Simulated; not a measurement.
# BaOs2: one candidate of a structure search

Aim: relax a trial structure of BaOs2 and see where it ends.

Program: an electronic-structure code. Level of theory: DFT PBE, scalar-relativistic, plane waves, PAW. These are calculated values, not measurements.

## Step 1: Starting point

It takes space group P6_3/mmc (No. 194, hexagonal). Conventional cell: a = 3.645 Å, b = 3.645 Å, c = 15.886 Å, α = 90.00°, β = 90.00°, γ = 120.00°. Around Ba (site symmetry -6m2) lie 6 Os at 3.64 Å and 6 Ba at 3.65 Å. Os (site symmetry 3m) has 9 Os at 2.91 to 3.65 Å and 3 Ba at 3.64 Å in its first shell of neighbours.

As a file:

```
Ba Os
1.0
     3.64532    0.00000    0.00000
    -1.82266    3.15694    0.00000
     0.00000    0.00000   15.88571
Ba Os
2 4
Cartesian
  0.0000 2.1046 11.9143
  1.8227 1.0523 3.9714
  1.8227 1.0523 14.8832
  0.0000 2.1046 1.0025
  0.0000 2.1046 6.9404
  1.8227 1.0523 8.9453
```

Recipe of the guess: close-packed layers stacked ABABAB|A (P6_3/mmc, No. 194). Lengths come from tabulated atomic sizes and are only a guess.

## Step 2: Probe: one point on a coarse mesh

input.yaml

```yaml
crystal:
  lattice:
    - [3.64532478, 0.0, 0.0]
    - [-1.82266239, 3.15694387, 0.0]
    - [0.0, 0.0, 15.88571428]
  atoms:
    - { symbol: Ba, position: [0.33333333, 0.66666667, 0.75] }
    - { symbol: Ba, position: [0.66666667, 0.33333333, 0.25] }
    - { symbol: Os, position: [0.66666667, 0.33333333, 0.93689523] }
    - { symbol: Os, position: [0.33333333, 0.66666667, 0.06310477] }
    - { symbol: Os, position: [0.33333333, 0.66666667, 0.43689523] }
    - { symbol: Os, position: [0.66666667, 0.33333333, 0.56310477] }
basis:
  ecutwfc: 420
kpoints:
  mp_grid: { grid: [6, 6, 1] }
hamiltonian:
  xc: pbe
scf:
  occupations: { method: gaussian, width: 0.1 }
  lower_state_search: "off"
output:
  forces: true
  stress: true
  eigenvalues: true
```

On the command line:

```bash
dft run input.yaml --threads 1 --pin off --max-ram 2560MiB --backend cpu --events-out ev --progress --plain --runs-dir out
```

What it wrote, cut to the lines that bear on the results:

```text
Warning: RAYON_NUM_THREADS=1 ignored (pool sized by the plan → 1); use --threads N
[...]
Pseudopotentials: kind: paw
Pseudopotential: Ba, paw, valence charge 10, recommended cutoff 420 eV (normal), Ba.paw
Pseudopotential: Os, paw, valence charge 16, recommended cutoff 420 eV (normal), Os.paw
Functional definition: PBE
[...]
Crystal: 6 atoms, lattice volume = 182.814 Å³
Basis set: ecut = 420 eV, 3521 PW (Γ), exchange–correlation on 50×50×216 points (8 copies of the dense FFT grid, shifted against one another)
Bands: 51, of which v1, the nominal top of the filled ones, is band 42 counted from 1 (41 counted from 0)
Symmetry: 24 space group operations
Space group: P63/mmc (ITA 194), of the structure as read, at distance tolerance 5.7e-5 Å
[...]
SCF converged after 8 iterations
Free energy (F): -57423.280535 eV
[...]
E sigma→0 (E₀):  -57423.237263 eV
Entropy (-TS):   -0.086545 eV (-14.424 meV/atom)
Fermi energy:    10.774209 eV
[...]
--- Forces (eV/Å), atoms counted from 1 ---
  atom   1  Ba     0.00000000     0.00000000     0.00000000
  atom   2  Ba     0.00000000    -0.00000000     0.00000000
  atom   3  Os     0.00000000     0.00000000     3.17742898
  atom   4  Os    -0.00000000    -0.00000000    -3.17742898
  atom   5  Os    -0.00000000    -0.00000000     3.17742898
  atom   6  Os     0.00000000     0.00000000    -3.17742898
[...]
--- Stress (GPa, compression-positive) ---
      -18.359740       0.000000       0.000000
        0.000000     -18.359740       0.000000
        0.000000       0.000000     -22.978377
  P = ⅓ Tr σ = -19.8993 GPa (-198.993 kbar)
--- Band table (eV; the first three rows and the last of 7) ---
[...]
```

Wall time 9.2 s (1 thread of Intel Xeon at 2.50GHz (Skylake/Cascade Lake), shared host); peak memory 0.45 GiB.

From the probe: pressure -19.9 GPa, largest force 3.18 eV/Å, gap on this mesh none (metal). A cheap, loose relaxation comes first.

(Part 1 of 4 ends here.)
